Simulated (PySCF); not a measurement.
# C3H8O2Si: core binding energies at several levels of theory, part 2 of 4

PySCF 2.14.0. Atoms count from 0.

**5. X-ray photoelectron lines: PBE0, X2C**

The job: settings as JSON, then the geometry in Å.

```
{"job": {"kind": "xps", "xc": "PBE0"}, "charge": 0, "multiplicity": 1}
C      1.964809     0.834469     0.037568
C      0.515779     0.654094     0.390078
O     -0.211532     1.610499     0.587647
C     -0.019707    -0.748594     0.463589
Si    -1.568908    -0.896814    -0.632656
O     -2.587066     0.325228    -0.174057
H      2.173228     0.354407    -0.932196
H      2.211824     1.901977    -0.011190
H      2.600080     0.331827     0.783999
H     -0.386473    -0.916434     1.491316
H      0.739909    -1.511689     0.239329
H     -2.223635    -2.215964    -0.409165
H     -1.145162    -0.802127    -2.065160
H     -2.068998     1.068350     0.184667
```

Method: delta-SCF UKS PBE0, pcX-2 on the ionised atom, pcseg-1 elsewhere, spin-free X2C.

Standard output:

```text
ground state, core basis on atom 0 (C), 159 functions
  cycle   1  E = -559.16519935  |g| = 9.43e-01
  cycle   2  E = -558.72044510  |g| = 1.78e+00
  cycle   3  E = -559.33346793  |g| = 2.09e-01
  cycle   4  E = -559.34210852  |g| = 8.37e-02
  cycle   5  E = -559.34331442  |g| = 2.84e-02
  cycle   6  E = -559.34348113  |g| = 4.43e-03
  cycle   7  E = -559.34348441  |g| = 9.52e-04
  cycle   8  E = -559.34348521  |g| = 3.77e-04
  E(ground) = -559.34293833 Eh
hole in C 1s of atom 0
  cycle   1  E = -548.10448885  |g| = 1.51e+00
  cycle   2  E = -547.69744709  |g| = 1.64e+00
  cycle   3  E = -548.57693519  |g| = 4.41e-01
  cycle   4  E = -548.59978234  |g| = 3.74e-01
  cycle   5  E = -548.65227377  |g| = 3.57e-02
  cycle   6  E = -548.65277809  |g| = 1.58e-02
  cycle   7  E = -548.65290806  |g| = 2.28e-03
  cycle   8  E = -548.65291253  |g| = 1.20e-03
  cycle   9  E = -548.65291375  |g| = 5.51e-04
  cycle  10  E = -548.65291430  |g| = 1.97e-04
  E(ion) = -548.65241793 Eh   <S^2> = 0.7626   hole on atom = 1.000   binding energy = 290.904 eV
ground state, core basis on atom 1 (C), 159 functions
  cycle   1  E = -559.34965650  |g| = 6.20e-02
  cycle   2  E = -559.34953763  |g| = 3.49e-02
  cycle   3  E = -559.34956055  |g| = 3.42e-02
  cycle   4  E = -559.34977239  |g| = 7.03e-03
  cycle   5  E = -559.34978359  |g| = 2.94e-04
  E(ground) = -559.34944343 Eh
hole in C 1s of atom 1
  cycle   1  E = -548.01790876  |g| = 1.51e+00
  cycle   2  E = -545.91672615  |g| = 2.33e+00
  cycle   3  E = -548.28683205  |g| = 7.71e-01
  cycle   4  E = -548.49411194  |g| = 4.36e-01
  cycle   5  E = -548.55103796  |g| = 2.02e-01
  cycle   6  E = -548.56391846  |g| = 8.86e-02
  cycle   7  E = -548.56736436  |g| = 1.50e-02
  cycle   8  E = -548.56750782  |g| = 5.93e-03
  cycle   9  E = -548.56756322  |g| = 3.69e-03
  cycle  10  E = -548.56760596  |g| = 2.33e-03
  cycle  11  E = -548.56763194  |g| = 1.04e-03
  cycle  12  E = -548.56763798  |g| = 3.76e-04
  E(ion) = -548.56730230 Eh   <S^2> = 0.7901   hole on atom = 1.000   binding energy = 293.397 eV
ground state, core basis on atom 2 (O), 159 functions
  cycle   1  E = -559.37065224  |g| = 9.50e-02
  cycle   2  E = -559.36981723  |g| = 7.82e-02
  cycle   3  E = -559.37029001  |g| = 5.94e-02
  cycle   4  E = -559.37091879  |g| = 1.66e-03
  cycle   5  E = -559.37092058  |g| = 4.16e-04
  E(ground) = -559.37053611 Eh
hole in O 1s of atom 2
  cycle   1  E = -538.79221381  |g| = 2.23e+00
  cycle   2  E = -538.41893132  |g| = 2.13e+00
  cycle   3  E = -539.56822689  |g| = 3.82e-01
  cycle   4  E = -539.59796749  |g| = 2.43e-01
  cycle   5  E = -539.62803442  |g| = 4.12e-02
  cycle   6  E = -539.62865450  |g| = 1.20e-02
  cycle   7  E = -539.62872685  |g| = 2.81e-03
  cycle   8  E = -539.62873095  |g| = 1.57e-03
  cycle   9  E = -539.62873152  |g| = 4.44e-04
  E(ion) = -539.62845919 Eh   <S^2> = 0.7596   hole on atom = 1.000   binding energy = 537.209 eV
ground state, core basis on atom 3 (C), 159 functions
  cycle   1  E = -559.34454810  |g| = 7.31e-02
  cycle   2  E = -559.34338636  |g| = 9.07e-02
  cycle   3  E = -559.34479567  |g| = 2.93e-02
  cycle   4  E = -559.34495855  |g| = 3.85e-03
  cycle   5  E = -559.34496094  |g| = 5.02e-04
  cycle   6  E = -559.34496062  |g| = 1.38e-04
  E(ground) = -559.34482165 Eh
hole in C 1s of atom 3
  cycle   1  E = -548.11080841  |g| = 1.52e+00
  cycle   2  E = -547.52562486  |g| = 1.78e+00
  cycle   3  E = -548.58795732  |g| = 4.72e-01
  cycle   4  E = -548.62001399  |g| = 3.85e-01
  cycle   5  E = -548.67535598  |g| = 4.62e-02
  cycle   6  E = -548.67605532  |g| = 2.38e-02
  cycle   7  E = -548.67627123  |g| = 4.87e-03
  cycle   8  E = -548.67628253  |g| = 1.65e-03
  cycle   9  E = -548.67628496  |g| = 5.29e-04
  cycle  10  E = -548.67628472  |g| = 2.04e-04
  E(ion) = -548.67606663 Eh   <S^2> = 0.7629   hole on atom = 1.000   binding energy = 290.312 eV
ground state, core basis on atom 4 (Si), 170 functions
  cycle   1  E = -559.41779752  |g| = 2.11e-01
  cycle   2  E = -559.41789083  |g| = 3.81e-02
  cycle   3  E = -559.41787191  |g| = 3.44e-02
  cycle   4  E = -559.41808197  |g| = 1.31e-02
  cycle   5  E = -559.41811415  |g| = 1.86e-03
  cycle   6  E = -559.41811441  |g| = 2.76e-04
  E(ground) = -559.41792578 Eh
hole in Si 1s of atom 4
  cycle   1  E = -490.54278470  |g| = 4.38e+00
  cycle   2  E = -490.99190055  |g| = 1.88e+00
  cycle   3  E = -491.44388172  |g| = 6.12e-01
  cycle   4  E = -491.57515107  |g| = 3.09e-01
  cycle   5  E = -491.60872826  |g| = 9.08e-02
  cycle   6  E = -491.61227693  |g| = 2.42e-02
  cycle   7  E = -491.61248238  |g| = 1.10e-02
  cycle   8  E = -491.61252672  |g| = 2.49e-03
  cycle   9  E = -491.61253006  |g| = 3.93e-04
  E(ion) = -491.61237303 Eh   <S^2> = 0.7518   hole on atom = 1.000   binding energy = 1845.083 eV
hole in Si 2p of atom 4
  cycle   1  E = -555.15566192  |g| = 1.22e+00
  cycle   2  E = -555.20828418  |g| = 9.25e-01
  cycle   3  E = -555.45296973  |g| = 2.37e-01
  cycle   4  E = -555.47327164  |g| = 1.01e-01
  cycle   5  E = -555.47665052  |g| = 3.24e-02
  cycle   6  E = -555.47706662  |g| = 1.43e-02
  cycle   7  E = -555.47714835  |g| = 2.47e-03
  cycle   8  E = -555.47714995  |g| = 7.57e-04
  cycle   9  E = -555.47715028  |g| = 2.42e-04
  E(ion) = -555.47697252 Eh   <S^2> = 0.7526   hole on atom = 1.002   binding energy = 107.239 eV
  2p3/2 = 107.010 eV   2p1/2 = 107.626 eV
ground state, core basis on atom 5 (O), 159 functions
  cycle   1  E = -559.37516123  |g| = 9.09e-02
  cycle   2  E = -559.37508948  |g| = 3.36e-02
  cycle   3  E = -559.37503703  |g| = 3.87e-02
  cycle   4  E = -559.37528949  |g| = 2.43e-03
  cycle   5  E = -559.37529062  |g| = 2.20e-04
  E(ground) = -559.37484640 Eh
hole in O 1s of atom 5
  cycle   1  E = -538.81655319  |g| = 2.23e+00
  cycle   2  E = -538.59020432  |g| = 2.04e+00
  cycle   3  E = -539.59516065  |g| = 3.32e-01
  cycle   4  E = -539.60762296  |g| = 2.43e-01
  cycle   5  E = -539.62956477  |g| = 5.77e-02
  cycle   6  E = -539.63078651  |g| = 1.60e-02
  cycle   7  E = -539.63091977  |g| = 1.91e-03
  cycle   8  E = -539.63092171  |g| = 9.38e-04
  cycle   9  E = -539.63092228  |g| = 3.30e-04
  E(ion) = -539.63058947 Eh   <S^2> = 0.7579   hole on atom = 1.000   binding energy = 537.269 eV
```

Run time: 47 s. Hardware: 1 thread of AMD EPYC 7R43, shared host; peak memory 0.76 GiB.

Binding energies by hole, beside the orbital energy of the ground state; the difference holds orbital relaxation and, for a density functional, its self-interaction error:

```csv
hole,stands for,environment,ΔSCF (eV; 2p as the shell's mean),−ε (eV),⟨S²⟩
C1s on C0,C0,methyl carbon α to a carbonyl,290.90,278.9,0.763
C1s on C1,C1,ketone carbonyl carbon,293.40,281.4,0.790
O1s on O2,O2,ketone oxygen,537.21,523.2,0.760
C1s on C3,C3,"sp3 CH2 bonded to Si, α to a carbonyl",290.31,278.7,0.763
Si1s on Si4,Si4,"silicon bonded to C, O, 2 H",1845.08,1807.2,0.752
Si2p on Si4,Si4,"silicon bonded to C, O, 2 H",107.22,100.0,0.753
O1s on O5,O5,"oxygen bonded to Si, H",537.27,522.6,0.758
```

With the spin-orbit splitting: Si4 2p3/2 107.01, 2p1/2 107.63 eV. The table gives each 2p level as the mean over the whole 2p shell (two parts 2p3/2, one part 2p1/2), which differs a little from the single hole in the log.

**6. Core-electron binding energies: PBE, X2C**

Same as in step 5 but for these lines:

```diff
@@ -1,2 +1,2 @@
-{"job": {"kind": "xps", "xc": "PBE0"}, "charge": 0, "multiplicity": 1}
+{"job": {"kind": "xps", "xc": "PBE"}, "charge": 0, "multiplicity": 1}
 C      1.964809     0.834469     0.037568
```

With the program's defaults for keys left out, this is: delta-SCF UKS PBE, pcX-2 on the ionised atom, pcseg-1 elsewhere, spin-free X2C.

Standard output:

```text
ground state, core basis on atom 0 (C), 159 functions
  cycle   1  E = -559.07051200  |g| = 1.08e+00
  cycle   2  E = -557.77581288  |g| = 2.67e+00
  cycle   3  E = -559.26222886  |g| = 4.18e-01
  cycle   4  E = -559.29931826  |g| = 1.82e-01
  cycle   5  E = -559.30441801  |g| = 9.61e-02
  cycle   6  E = -559.30622859  |g| = 1.62e-02
  cycle   7  E = -559.30629462  |g| = 3.49e-03
  cycle   8  E = -559.30630036  |g| = 1.40e-03
  cycle   9  E = -559.30630123  |g| = 2.49e-04
  E(ground) = -559.30557678 Eh
hole in C 1s of atom 0
  cycle   1  E = -548.08073753  |g| = 1.52e+00
  cycle   2  E = -544.49041437  |g| = 2.80e+00
  cycle   3  E = -548.20937944  |g| = 9.69e-01
  cycle   4  E = -548.50254071  |g| = 5.73e-01
  cycle   5  E = -548.58567001  |g| = 3.27e-01
  cycle   6  E = -548.62632845  |g| = 1.20e-01
  cycle   7  E = -548.63186755  |g| = 2.96e-02
  cycle   8  E = -548.63224711  |g| = 9.36e-03
  cycle   9  E = -548.63228711  |g| = 3.02e-03
  cycle  10  E = -548.63229256  |g| = 5.95e-04
  cycle  11  E = -548.63229213  |g| = 2.48e-04
  E(ion) = -548.63163246 Eh   <S^2> = 0.7603   hole on atom = 1.000   binding energy = 290.453 eV
ground state, core basis on atom 1 (C), 159 functions
  cycle   1  E = -559.31157605  |g| = 7.66e-02
  cycle   2  E = -559.31097376  |g| = 6.13e-02
  cycle   3  E = -559.31069364  |g| = 7.30e-02
  cycle   4  E = -559.31167364  |g| = 1.67e-02
  cycle   5  E = -559.31173842  |g| = 9.74e-04
  cycle   6  E = -559.31174040  |g| = 5.08e-04
  cycle   7  E = -559.31173930  |g| = 6.93e-05
  E(ground) = -559.31129152 Eh
hole in C 1s of atom 1
  cycle   1  E = -548.00046386  |g| = 1.53e+00
  cycle   2  E = -545.06736323  |g| = 2.75e+00
  cycle   3  E = -548.15188313  |g| = 9.35e-01
  cycle   4  E = -548.35019185  |g| = 7.26e-01
  cycle   5  E = -548.49088872  |g| = 3.86e-01
  cycle   6  E = -548.53990444  |g| = 1.76e-01
  cycle   7  E = -548.55445100  |g| = 3.90e-02
  cycle   8  E = -548.55530130  |g| = 1.43e-02
  cycle   9  E = -548.55541701  |g| = 3.68e-03
  cycle  10  E = -548.55542480  |g| = 9.29e-04
  cycle  11  E = -548.55542431  |g| = 3.57e-04
  E(ion) = -548.55497350 Eh   <S^2> = 0.7740   hole on atom = 1.000   binding energy = 292.694 eV
ground state, core basis on atom 2 (O), 159 functions
  cycle   1  E = -559.33315830  |g| = 1.19e-01
  cycle   2  E = -559.32976835  |g| = 1.43e-01
  cycle   3  E = -559.33136783  |g| = 1.09e-01
  cycle   4  E = -559.33357040  |g| = 3.00e-03
  cycle   5  E = -559.33357053  |g| = 1.59e-03
  cycle   6  E = -559.33357116  |g| = 4.53e-04
  E(ground) = -559.33306025 Eh
hole in O 1s of atom 2
  cycle   1  E = -538.76480652  |g| = 2.25e+00
  cycle   2  E = -536.83316308  |g| = 2.70e+00
  cycle   3  E = -539.08052435  |g| = 1.00e+00
  cycle   4  E = -539.49086429  |g| = 5.49e-01
  cycle   5  E = -539.58833478  |g| = 1.84e-01
  cycle   6  E = -539.59759771  |g| = 1.04e-01
  cycle   7  E = -539.60282090  |g| = 1.61e-02
  cycle   8  E = -539.60294267  |g| = 5.64e-03
  cycle   9  E = -539.60295716  |g| = 1.61e-03
  cycle  10  E = -539.60295781  |g| = 2.79e-04
  E(ion) = -539.60257731 Eh   <S^2> = 0.7579   hole on atom = 1.000   binding energy = 536.894 eV
ground state, core basis on atom 3 (C), 159 functions
  cycle   1  E = -559.30695197  |g| = 8.32e-02
  cycle   2  E = -559.30420440  |g| = 1.25e-01
  cycle   3  E = -559.30665175  |g| = 5.88e-02
  cycle   4  E = -559.30731540  |g| = 1.06e-02
  cycle   5  E = -559.30734398  |g| = 1.25e-03
  cycle   6  E = -559.30734442  |g| = 5.65e-04
  cycle   7  E = -559.30734509  |g| = 1.29e-04
  E(ground) = -559.30717666 Eh
hole in C 1s of atom 3
  cycle   1  E = -548.08647889  |g| = 1.53e+00
  cycle   2  E = -546.53717557  |g| = 2.39e+00
  cycle   3  E = -548.41157253  |g| = 7.69e-01
  cycle   4  E = -548.45496417  |g| = 7.09e-01
  cycle   5  E = -548.64720038  |g| = 1.31e-01
  cycle   6  E = -548.65179952  |g| = 8.50e-02
  cycle   7  E = -548.65446047  |g| = 1.65e-02
  cycle   8  E = -548.65457664  |g| = 5.15e-03
  cycle   9  E = -548.65458931  |g| = 8.71e-04
  cycle  10  E = -548.65458962  |g| = 2.95e-04
  E(ion) = -548.65429836 Eh   <S^2> = 0.7607   hole on atom = 1.000   binding energy = 289.880 eV
ground state, core basis on atom 4 (Si), 170 functions
  cycle   1  E = -559.38088115  |g| = 2.70e-01
  cycle   2  E = -559.38081960  |g| = 5.80e-02
  cycle   3  E = -559.38050952  |g| = 6.18e-02
  cycle   4  E = -559.38110724  |g| = 3.18e-02
  cycle   5  E = -559.38130396  |g| = 5.89e-03
  cycle   6  E = -559.38131150  |g| = 1.26e-03
  cycle   7  E = -559.38131120  |g| = 3.46e-04
  E(ground) = -559.38105292 Eh
hole in Si 1s of atom 4
  cycle   1  E = -490.54039840  |g| = 4.42e+00
  cycle   2  E = -488.66316833  |g| = 2.80e+00
  cycle   3  E = -487.34099583  |g| = 2.35e+00
  cycle   4  E = -491.40436159  |g| = 6.58e-01
  cycle   5  E = -491.42813628  |g| = 6.81e-01
  cycle   6  E = -491.59619121  |g| = 2.28e-01
  cycle   7  E = -491.61879817  |g| = 5.19e-02
  cycle   8  E = -491.61957816  |g| = 3.47e-02
  cycle   9  E = -491.62005650  |g| = 6.92e-03
  cycle  10  E = -491.62007603  |g| = 1.99e-03
  cycle  11  E = -491.62007833  |g| = 3.58e-04
  E(ion) = -491.61985786 Eh   <S^2> = 0.7514   hole on atom = 1.000   binding energy = 1843.876 eV
hole in Si 2p of atom 4
  cycle   1  E = -555.12886810  |g| = 1.23e+00
  cycle   2  E = -553.29268646  |g| = 1.88e+00
  cycle   3  E = -554.87614774  |g| = 1.09e+00
  cycle   4  E = -555.42128055  |g| = 2.20e-01
  cycle   5  E = -555.42360821  |g| = 2.66e-01
  cycle   6  E = -555.45251325  |g| = 5.42e-02
  cycle   7  E = -555.45386406  |g| = 1.74e-02
  cycle   8  E = -555.45399575  |g| = 7.51e-03
  cycle   9  E = -555.45401433  |g| = 2.36e-03
  cycle  10  E = -555.45401722  |g| = 6.28e-04
  cycle  11  E = -555.45401683  |g| = 1.05e-04
  E(ion) = -555.45376857 Eh   <S^2> = 0.7517   hole on atom = 1.002   binding energy = 106.867 eV
  2p3/2 = 106.629 eV   2p1/2 = 107.253 eV
ground state, core basis on atom 5 (O), 159 functions
  cycle   1  E = -559.33745387  |g| = 1.14e-01
  cycle   2  E = -559.33702324  |g| = 5.88e-02
  cycle   3  E = -559.33657496  |g| = 7.95e-02
  cycle   4  E = -559.33766726  |g| = 8.12e-03
  cycle   5  E = -559.33768666  |g| = 2.34e-03
  cycle   6  E = -559.33768785  |g| = 7.10e-04
  cycle   7  E = -559.33768737  |g| = 1.34e-04
  E(ground) = -559.33711550 Eh
hole in O 1s of atom 5
  cycle   1  E = -538.78677037  |g| = 2.25e+00
  cycle   2  E = -537.42401781  |g| = 2.66e+00
  cycle   3  E = -539.36835229  |g| = 7.48e-01
  cycle   4  E = -539.31714863  |g| = 8.26e-01
  cycle   5  E = -539.57219577  |g| = 2.65e-01
  cycle   6  E = -539.60122025  |g| = 7.64e-02
  cycle   7  E = -539.60424764  |g| = 1.44e-02
  cycle   8  E = -539.60434379  |g| = 5.38e-03
  cycle   9  E = -539.60435809  |g| = 1.14e-03
  cycle  10  E = -539.60435811  |g| = 2.80e-04
  E(ion) = -539.60390096 Eh   <S^2> = 0.7564   hole on atom = 1.000   binding energy = 536.968 eV
```

Run time: 26 s. Hardware: 1 thread of AMD EPYC 7R43, shared host; peak memory 0.69 GiB.

The holes in one table. −ε is the ground-state orbital energy:

```csv
hole,stands for,environment,ΔSCF (eV; 2p as the shell's mean),−ε (eV),⟨S²⟩
C1s on C0,C0,methyl carbon α to a carbonyl,290.45,269.6,0.760
C1s on C1,C1,ketone carbonyl carbon,292.69,271.9,0.774
O1s on O2,O2,ketone oxygen,536.89,510.7,0.758
C1s on C3,C3,"sp3 CH2 bonded to Si, α to a carbonyl",289.88,269.5,0.761
Si1s on Si4,Si4,"silicon bonded to C, O, 2 H",1843.88,1783.9,0.751
Si2p on Si4,Si4,"silicon bonded to C, O, 2 H",106.84,94.4,0.752
O1s on O5,O5,"oxygen bonded to Si, H",536.97,510.2,0.756
```

With the spin-orbit splitting: Si4 2p3/2 106.63, 2p1/2 107.25 eV. The table gives each 2p level as the mean over the whole 2p shell (two parts 2p3/2, one part 2p1/2), which differs a little from the single hole in the log.

(Continued in part 3 of 4.)
